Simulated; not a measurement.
**MgAs2C (II-IV-V2 ordering on wurtzite lattice): Wannier functions and tight-binding models**

Where do the localised orbitals of MgAs2C (II-IV-V2 ordering on wurtzite lattice) sit, how far are they spread, and how do the settings change that? The runs, in order: PBE, anion s p, 6×6×2; PBE, anion s p, 12×12×4; PBE, anion p, 6×6×2; PBE, all s p, disentangled, 6×6×2; r2SCAN, anion s p, 6×6×2; r2SCAN, all s p, disentangled, 6×6×2 (level, trial orbitals, Wannier mesh).

Computed with an electronic-structure code (plane waves, PAW, unless a step's input says otherwise).

2 further runs of the same task are left out: 2 that didn't finish. Runs told in other sessions of the task aren't counted.

## 1. The structure to begin with

Symmetry: P3m1, No. 156, trigonal system. The conventional cell has a = 3.076 Å, b = 3.076 Å, c = 8.729 Å, α = 90.00°, β = 90.00°, γ = 120.00°. Mg (site symmetry 3m) has 1 As at 2.88 Å and 6 Mg at 3.08 Å in its first shell of neighbours. Around C (site symmetry 3m) lie 4 As at 1.99 to 2.00 Å. As (site symmetry 3m) has 3 C at 2.00 Å and 1 Mg at 2.88 Å in its first shell of neighbours. As (site symmetry 3m) is surrounded by 1 C at 1.99 Å.

Coordinates:

```
CELL_PARAMETERS angstrom
3.07598 0.00000 0.00000
-1.53799 2.66388 0.00000
0.00000 0.00000 8.72884
ATOMIC_POSITIONS crystal
Mg 0.33333 0.66667 0.08044
C 0.66667 0.33333 0.51544
As 0.33333 0.66667 0.41095
As 0.66667 0.33333 0.74317
```

Cell and atoms come from an earlier r2SCAN relaxation.

## 2. PBE, anion s p, 6×6×2

The input, input.yaml:

```yaml
crystal:
  lattice:
    - [3.0759791328, 0.0, 0.0]
    - [-1.5379895664, 2.6638760705, 0.0]
    - [0.0, 0.0, 8.7288447403]
  atoms:
    - { symbol: Mg, position: [0.3333333333, 0.6666666667, 0.0804416479] }
    - { symbol: C, position: [0.6666666667, 0.3333333333, 0.5154381519] }
    - { symbol: As, position: [0.3333333333, 0.6666666667, 0.4109542444] }
    - { symbol: As, position: [0.6666666667, 0.3333333333, 0.7431659558] }
kpoints:
  mp_grid: { grid: [9, 9, 2] }
  band_path:
    path:
      - [[0.0, 0.0, 0.0], [0.5, -4.34113486289e-18, -1.358999382423e-18], [0.3333333333333, 0.3333333333333, -9.059995882817e-19], [0.0, 0.0, 0.0], [1.136506076566e-35, -1.145268216726e-36, 0.5], [0.5, -4.298717572181e-18, 0.5], [0.3333333333333, 0.3333333333333, 0.5], [1.136506076566e-35, -1.145268216726e-36, 0.5]]
      - [[0.5, -4.298717572181e-18, 0.5], [0.5, -4.34113486289e-18, -1.358999382423e-18]]
      - [[0.3333333333333, 0.3333333333333, 0.5], [0.3333333333333, 0.3333333333333, -9.059995882817e-19]]
    npoints: 10
hamiltonian:
  xc: pbe
scf:
  occupations: { method: fermi_dirac, width: 0.02 }
  n_extra_bands: 6
output:
  forces: false
  stress: false
  eigenvalues: true
  wannier:
    kmesh: [6, 6, 2]
    projections:
      - { species: C, l: s, shell: 2 }
      - { species: C, l: p, shell: 2 }
      - { species: As, l: s, shell: 4 }
      - { species: As, l: p, shell: 4 }
    minimise: true
    write_hr: true
    conv_tol: 1.0e-08
    max_iter: 3000
```

Command:

```
$ dft run input.yaml --threads 4 --pin off --max-ram 3686MiB --backend cpu --events-out ev --progress --plain --runs-dir out
```

The program printed:

```text
Warning: RAYON_NUM_THREADS=4 ignored (pool sized by the plan → 4); use --threads N
scf.n_extra_bands = 6 over 22 filled bands (N_el = 44.0): the run solves 28 bands
Engine: dft, aarch64-unknown-linux-gnu
Pseudopotentials: kind: paw
Pseudopotential: Mg, paw, valence charge 10, recommended cutoff 420 eV (normal), Mg.paw
Pseudopotential: C, paw, valence charge 4, recommended cutoff 420 eV (normal), C.paw
Pseudopotential: As, paw, valence charge 15, recommended cutoff 420 eV (normal), As.paw
Functional definition: PBE
  parameter kappa = 0.804
  parameter beta = 0.06672455060314922
  exchange = pbe_x(kappa = kappa, mu = beta*pi^2/3)
  correlation = pbe_c(beta = beta)
Crystal: 4 atoms, lattice volume = 71.524 Å³
Basis set: ecut = 420 eV, 1385 PW (Γ)
Bands: 28, of which v1, the nominal top of the filled ones, is band 22 counted from 1 (21 counted from 0)
Symmetry: 6 space group operations
Space group: P3m1 (ITA 156), of the structure as read, at distance tolerance 4.2e-5 Å
k-points: 24 of 162 (time reversal used)
Non-local potential: Mg, projectors of the file, l = 0: 3, l = 1: 2, l = 2: 1
Non-local potential: C, projectors of the file, l = 0: 2, l = 1: 2, l = 2: 1
Non-local potential: As, projectors of the file, l = 0: 2, l = 1: 2, l = 2: 3, l = 3: 1
PAW form: soft (Blöchl's): semilocal exchange-correlation on the pseudo side does not see the compensation charge
PAW one-centre angular grid: Mg, 110 points (default); XC on 64 Gauss nodes
PAW one-centre angular grid: C, 110 points (default); XC on 64 Gauss nodes
PAW one-centre angular grid: As, 590 points (default); XC on 64 Gauss nodes
Initial density: superposition of atomic densities (neutral atoms: chi_scale 0, normalization atom), corrected by the library's trained network
Initial wavefunctions: pseudopotential atomic-orbital guess
Functional: x = pbe(κ = 0.804, μ = 0.2195149727645171), c = pbe(β = 0.06672455060314922)
SCF iter   1: F=—  HF=-11885.077215 eV  |F-HF|=—  |Δ(HF+E_count)|=         —  Δρ=4.10e-3  dr2=7.77e-2  ethr=1.77e-3  ⟨swp⟩=6.1  Hψ=2861  notcnv=0
preconditioner: auto → Kerker (q_TF=auto, 2.516 Å⁻¹)  [metal: Δε(μ)=0.012 eV  Ē_g=10.156 eV  σ=0.020 eV  W_gap=0.14  n_scr=24 (ndim 8)  ℏωp=17.6 eV  f_vac=0.000  D(μ)=2.69/eV (n_scr^D=24)]
SCF iter   2: F=—  HF=-11885.071102 eV  |F-HF|=—  |Δ(HF+E_count)|=   6.11e-3  Δρ=2.54e-3  dr2=4.05e-2  ethr=1.77e-4  ⟨swp⟩=1.2  Hψ=870  notcnv=0  defer=13
SCF iter   3: F=—  HF=-11885.065076 eV  |F-HF|=—  |Δ(HF+E_count)|=   6.03e-3  Δρ=8.18e-4  dr2=4.44e-3  ethr=9.20e-5  ⟨swp⟩=2.0  Hψ=789  notcnv=0  defer=29
SCF iter   4: F=—  HF=-11885.064257 eV  |F-HF|=—  |Δ(HF+E_count)|=   8.19e-4  Δρ=5.70e-4  dr2=6.76e-4  ethr=1.01e-5  ⟨swp⟩=2.0  Hψ=1065  notcnv=0  defer=33
SCF iter   5: F=—  HF=-11885.064139 eV  |F-HF|=—  |Δ(HF+E_count)|=   1.18e-4  Δρ=2.70e-4  dr2=8.96e-5  ethr=1.54e-6  ⟨swp⟩=2.0  Hψ=1021  notcnv=0  defer=33
SCF iter   6: F=—  HF=-11885.064133 eV  |F-HF|=—  |Δ(HF+E_count)|=   6.36e-6  Δρ=6.93e-5  dr2=4.32e-6  ethr=2.04e-7  ⟨swp⟩=2.0  Hψ=1007  notcnv=0  defer=33
SCF iter   7: F=—  HF=-11885.064134 eV  |F-HF|=—  |Δ(HF+E_count)|=   1.31e-6  Δρ=1.90e-5  dr2=3.27e-7  ethr=9.81e-9  ⟨swp⟩=2.0  Hψ=1068  notcnv=0  defer=33
SCF iter   8: F=—  HF=-11885.064134 eV  |F-HF|=—  |Δ(HF+E_count)|=   1.04e-7  Δρ=9.08e-6  dr2=1.06e-7  ethr=2.27e-10  ⟨swp⟩=8.0  Hψ=2305  notcnv=0
SCF iter   9: F=-11885.064134 eV  HF=-11885.064134 eV  |F-HF|=1.02e-8  |Δ(HF+E_count)|=   4.62e-9  Δρ=3.53e-6  dr2=2.07e-8  ethr=2.27e-10  ⟨swp⟩=3.2  Hψ=1493  notcnv=0
SCF 1 converged in 9 iterations: F = -11885.064134 eV  dr2 = 2.07e-8
NSCF: frozen V_eff on 93 k-points
NSCF: frozen V_eff on 17 k-points
the Wannier pass solved 17 of the 72 points of its mesh, and has the states at the others by symmetry: states obtained by the crystal's operations at points that were solved too leave a residual of 3.28e-13 eV (read by the count's bands and the next), within 8.33e-6 eV
NSCF: frozen V_eff on 17 k-points
the Wannier pass solved 17 of the 72 points of its mesh, and has the states at the others by symmetry: states obtained by the crystal's operations at points that were solved too leave a residual of 3.30e-13 eV (read by the count's bands and the next), within 8.33e-6 eV
SCF converged after 9 iterations
Free energy (F): -11885.064134 eV
Harris-Foulkes:  -11885.064134 eV  (|F-HF|=1.02e-8)
Internal energy: -11885.061165 eV  (E = F + TS)
E sigma→0 (E₀):  -11885.062649 eV
Entropy (-TS):   -0.002970 eV (-0.742 meV/atom)
Fermi energy:    9.608669 eV
--- Per-component energies (eV) ---
  E_band       = -828.439494
  E_kinetic    = 368.229878
  E_local      = -5632.663746  (includes V_loc(G=0)·N_el)
  E_nonlocal   = -1217.280883
  E_hartree    = 2739.377081
  E_xc         = -234.674112
  E_vxc        = -254.453822  (∫ρ·V_xc dr)
  E_paw        = -4062.095565  (= ΣΔE_a)
  E_vpaw       = 428.971200  (= ΣTr[D̂ρ^β])
  E_aug_tail   = 0.000018  (compensation charges beyond the density's cutoff)
  E_ewald      = -3845.953836
  E_smearing   = -0.002970  (= −TS)
  E_closure    = -0.000000  (closes the sum)
  Σ components = -11885.064134   (vs F -11885.064134, Δ=0.00e0)
--- Band table (eV; the first three rows and the last of 24) ---
  k-point 0: bands = ["-66.3939", "-33.1846", "-33.1114", "-33.1114", "-27.4113", "-27.4113", "-27.2931", "-27.2931", "-27.2795", "-26.7308", "-26.7308", "-26.7259", "-26.7028", "-26.7028", "-7.9914", "-3.8489", "0.9003", "5.2167", "5.6054", "7.2054", "7.2054", "11.8043", "12.6628", "13.2298", "13.2298", "14.4444", "14.4444", "14.5675"]
  k-point 1: bands = ["-66.3939", "-33.1846", "-33.1114", "-33.1114", "-27.4113", "-27.4113", "-27.2931", "-27.2931", "-27.2795", "-26.7308", "-26.7308", "-26.7259", "-26.7028", "-26.7028", "-7.9905", "-3.8649", "1.1482", "3.7352", "7.2053", "7.2053", "7.9052", "10.0789", "12.2446", "13.2296", "13.2296", "14.4430", "14.4430", "15.8250"]
  k-point 2: bands = ["-66.3935", "-33.1841", "-33.1156", "-33.1124", "-27.4119", "-27.4078", "-27.2949", "-27.2936", "-27.2772", "-26.7312", "-26.7278", "-26.7241", "-26.7040", "-26.7031", "-7.7664", "-3.6375", "1.0865", "5.3762", "5.6321", "6.1409", "6.8509", "11.4010", "12.5866", "13.1255", "13.1537", "13.8114", "14.5253", "14.8477"]
  k-point 23: bands = ["-66.3902", "-33.1795", "-33.1368", "-33.1368", "-27.4013", "-27.3921", "-27.3036", "-27.3032", "-27.2589", "-26.7176", "-26.7175", "-26.7106", "-26.7102", "-26.7102", "-3.5064", "-2.3805", "0.0926", "1.7467", "5.1723", "5.2904", "6.2147", "7.2904", "10.2409", "10.5695", "11.5802", "12.5340", "14.2650", "14.9221"]
Wannier search: line search 1 of at most 3000: gauge-dependent spread (as the search counts it) 6.2162955 Å², largest recent change 2.2e0 Å² and fall left 2.3e-2 Å² against conv_tol 1.0e-8 Å², 0 stops escaped
```

Run time: 6.1 s. Hardware: 4 threads of Arm Neoverse V1, shared host; peak memory 0.32 GiB.

wannier.win names the bands that the functions span: combinations of 15-31 (counted from 1; 22 are filled by count, though the bands overlap). Combinations are drawn from entangled bands, so such a model needn't follow any one band.

The head of wannier.spreads.toml:

```toml
omega_i_ang2 = 19.911922250260986
omega_d_ang2 = 0.11713945359171651
omega_od_ang2 = 3.532085663424211
omega_total_ang2 = 23.561147367276913
least_projectability = 0.5183543823236596
b_vectors_match_mmn = true
n_iter = 53
converged = true
rejected_fitted_steps = 2
```

The functions (centres in Å, on-site energies from the highest level of the last filled band):

| n | x | y | z | spread (Å²) | on-site (eV) | nearest atoms | distance (Å) |
| --- | --- | --- | --- | --- | --- | --- | --- |
| 1 | 1.893 | 0.683 | 4.351 | 1.617 | -6.871 | C2 | 0.44 |
| 2 | 1.538 | 0.888 | 4.954 | 1.619 | -7.120 | C2 | 0.45 |
| 3 | 1.183 | 0.683 | 4.351 | 1.617 | -6.871 | C2 | 0.44 |
| 4 | 1.538 | 1.298 | 4.351 | 1.617 | -6.871 | C2 | 0.44 |
| 5 | 0.000 | 1.776 | 3.914 | 2.984 | -5.210 | As3 | 0.33 |
| 6 | 2.033 | 1.174 | 6.461 | 1.745 | -5.363 | As4 | 0.57 |
| 7 | 0.556 | 2.097 | 3.121 | 2.116 | -4.098 | As3 | 0.79 |
| 8 | -0.556 | 2.097 | 3.121 | 2.116 | -4.098 | As3 | 0.79 |
| 9 | 0.000 | 1.133 | 3.121 | 2.116 | -4.098 | As3 | 0.79 |
| 10 | 1.538 | 0.888 | 7.415 | 2.528 | -3.670 | As4 | 0.93 |
| 11 | 1.043 | 1.174 | 6.461 | 1.745 | -5.363 | As4 | 0.57 |
| 12 | 1.538 | 0.317 | 6.461 | 1.745 | -5.363 | As4 | 0.57 |

The largest hoppings ⟨m, 0|H|n, R⟩, one of each Hermitian pair (signs follow the phases of the functions):

| m | n | R | distance (Å) | t (eV) |
| --- | --- | --- | --- | --- |
| 8 | 9 | 0 0 0 | 1.11 | -2.652 |
| 7 | 8 | 0 0 0 | 1.11 | -2.652 |
| 7 | 9 | 0 0 0 | 1.11 | -2.652 |
| 5 | 3 | 0 1 0 | 1.67 | 2.599 |
| 4 | 5 | 0 0 0 | 1.67 | -2.599 |
| 1 | 5 | 1 0 0 | 1.67 | -2.599 |
| 4 | 5 | 1 0 0 | 1.67 | -2.599 |
| 5 | 1 | 0 1 0 | 1.67 | -2.599 |

Interpolated bands at the corners of the path, eV from the highest level of the last filled band (the lowest 4 left out):

| point | e5 | e6 | e7 | e8 | e9 | e10 | e11 | e12 |
| --- | --- | --- | --- | --- | --- | --- | --- | --- |
| Γ | -4.65 | -4.65 | -1.92 | -0.04 | 1.38 | 1.38 | 2.59 | 2.59 |
| M | -7.23 | -6.80 | -5.47 | -1.90 | -0.59 | 0.25 | 2.02 | 3.42 |
| K | -6.63 | -6.61 | -5.60 | -4.69 | -0.35 | 0.28 | 4.24 | 5.28 |
| Γ | -4.65 | -4.65 | -1.92 | -0.04 | 1.38 | 1.38 | 2.59 | 2.59 |
| A | -4.65 | -4.65 | -1.38 | 0.15 | 1.38 | 1.38 | 2.59 | 2.59 |
| L | -7.18 | -6.80 | -5.35 | -1.50 | -0.60 | 0.78 | 1.80 | 3.48 |
| H | -6.68 | -6.56 | -5.63 | -4.56 | -0.83 | 1.47 | 3.04 | 4.14 |
| A | -4.65 | -4.65 | -1.38 | 0.15 | 1.38 | 1.38 | 2.59 | 2.59 |
| L | -7.18 | -6.80 | -5.35 | -1.50 | -0.60 | 0.78 | 1.80 | 3.48 |
| M | -7.23 | -6.80 | -5.47 | -1.90 | -0.59 | 0.25 | 2.02 | 3.42 |
| H | -6.68 | -6.56 | -5.63 | -4.56 | -0.83 | 1.47 | 3.04 | 4.14 |
| K | -6.63 | -6.61 | -5.60 | -4.69 | -0.35 | 0.28 | 4.24 | 5.28 |

Along the path each interpolated band stays within 0.02, 0.04, 0.04, 0.63, 0.67, 0.64, 1.88, 0.60, 1.12, 0.87, 1.49, 2.79 eV of the nearest computed level, from the lowest band up.

Misses of an eV or more mean that the model does not follow those bands.

## 3. PBE, anion s p, 12×12×4

Changes to input.yaml since step 2:

```diff
@@ -28,3 +28,3 @@
   wannier:
-    kmesh: [6, 6, 2]
+    kmesh: [12, 12, 4]
     projections:
```

Command:

```
$ dft run input.yaml --threads 4 --pin off --max-ram 3686MiB --backend cpu --events-out ev --progress --plain --runs-dir out
```

The program printed, cut to the lines that bear on the results:

```text
Warning: RAYON_NUM_THREADS=4 ignored (pool sized by the plan → 4); use --threads N
scf.n_extra_bands = 6 over 22 filled bands (N_el = 44.0): the run solves 28 bands
[...]
[... 4 set-up lines as earlier in the session ...]
[...]
SCF converged after 9 iterations
Free energy (F): -11885.064134 eV
[...]
E sigma→0 (E₀):  -11885.062649 eV
Entropy (-TS):   -0.002970 eV (-0.742 meV/atom)
Fermi energy:    9.608669 eV
[...]
--- Band table (eV; the first three rows and the last of 24) ---
[...]
Wannier search: line search 1 of at most 3000: gauge-dependent spread (as the search counts it) 6.6348555 Å², largest recent change 2.8e0 Å² and fall left 1.7e-2 Å² against conv_tol 1.0e-8 Å², 0 stops escaped
```

Wall time 15 s (4 threads of Arm Neoverse V1, shared host); peak memory 0.77 GiB.

wannier.win names the bands that the functions span: 15-17, combinations of 18-31 (counted from 1; 22 are filled by count, though the bands overlap). Combinations are drawn from entangled bands, so such a model needn't follow any one band.

The head of wannier.spreads.toml:

```toml
omega_i_ang2 = 33.00365417136021
omega_d_ang2 = 0.1177867144380791
omega_od_ang2 = 3.712766259037068
omega_total_ang2 = 36.83420714483536
least_projectability = 0.5165513164332037
b_vectors_match_mmn = true
n_iter = 52
converged = true
rejected_fitted_steps = 2
```

The functions (centres in Å, on-site energies from the highest level of the last filled band):

| n | x | y | z | spread (Å²) | on-site (eV) | nearest atoms | distance (Å) |
| --- | --- | --- | --- | --- | --- | --- | --- |
| 1 | 1.190 | 0.687 | 4.342 | 2.567 | -6.812 | C2 | 0.43 |
| 2 | 1.538 | 0.888 | 4.976 | 2.631 | -7.207 | C2 | 0.48 |
| 3 | 1.886 | 0.687 | 4.342 | 2.567 | -6.812 | C2 | 0.43 |
| 4 | 1.538 | 1.289 | 4.342 | 2.567 | -6.812 | C2 | 0.43 |
| 5 | 0.000 | 1.776 | 3.933 | 4.555 | -5.215 | As3 | 0.35 |
| 6 | 1.049 | 1.170 | 6.444 | 2.567 | -5.318 | As4 | 0.57 |
| 7 | 0.542 | 2.089 | 3.137 | 3.317 | -4.092 | As3 | 0.77 |
| 8 | -0.542 | 2.089 | 3.137 | 3.317 | -4.092 | As3 | 0.77 |
| 9 | 0.000 | 1.150 | 3.137 | 3.317 | -4.092 | As3 | 0.77 |
| 10 | 1.538 | 0.888 | 7.394 | 4.297 | -3.805 | As4 | 0.91 |
| 11 | 2.027 | 1.170 | 6.444 | 2.567 | -5.318 | As4 | 0.57 |
| 12 | 1.538 | 0.323 | 6.444 | 2.567 | -5.318 | As4 | 0.57 |

Along the path each interpolated band stays within 0.01, 0.01, 0.01, 0.70, 0.78, 0.64, 1.88, 0.68, 0.84, 0.90, 1.49, 2.53 eV of the nearest computed level, from the lowest band up.

Misses of an eV or more mean that the model does not follow those bands.

(Part 1 of 3 ends here.)
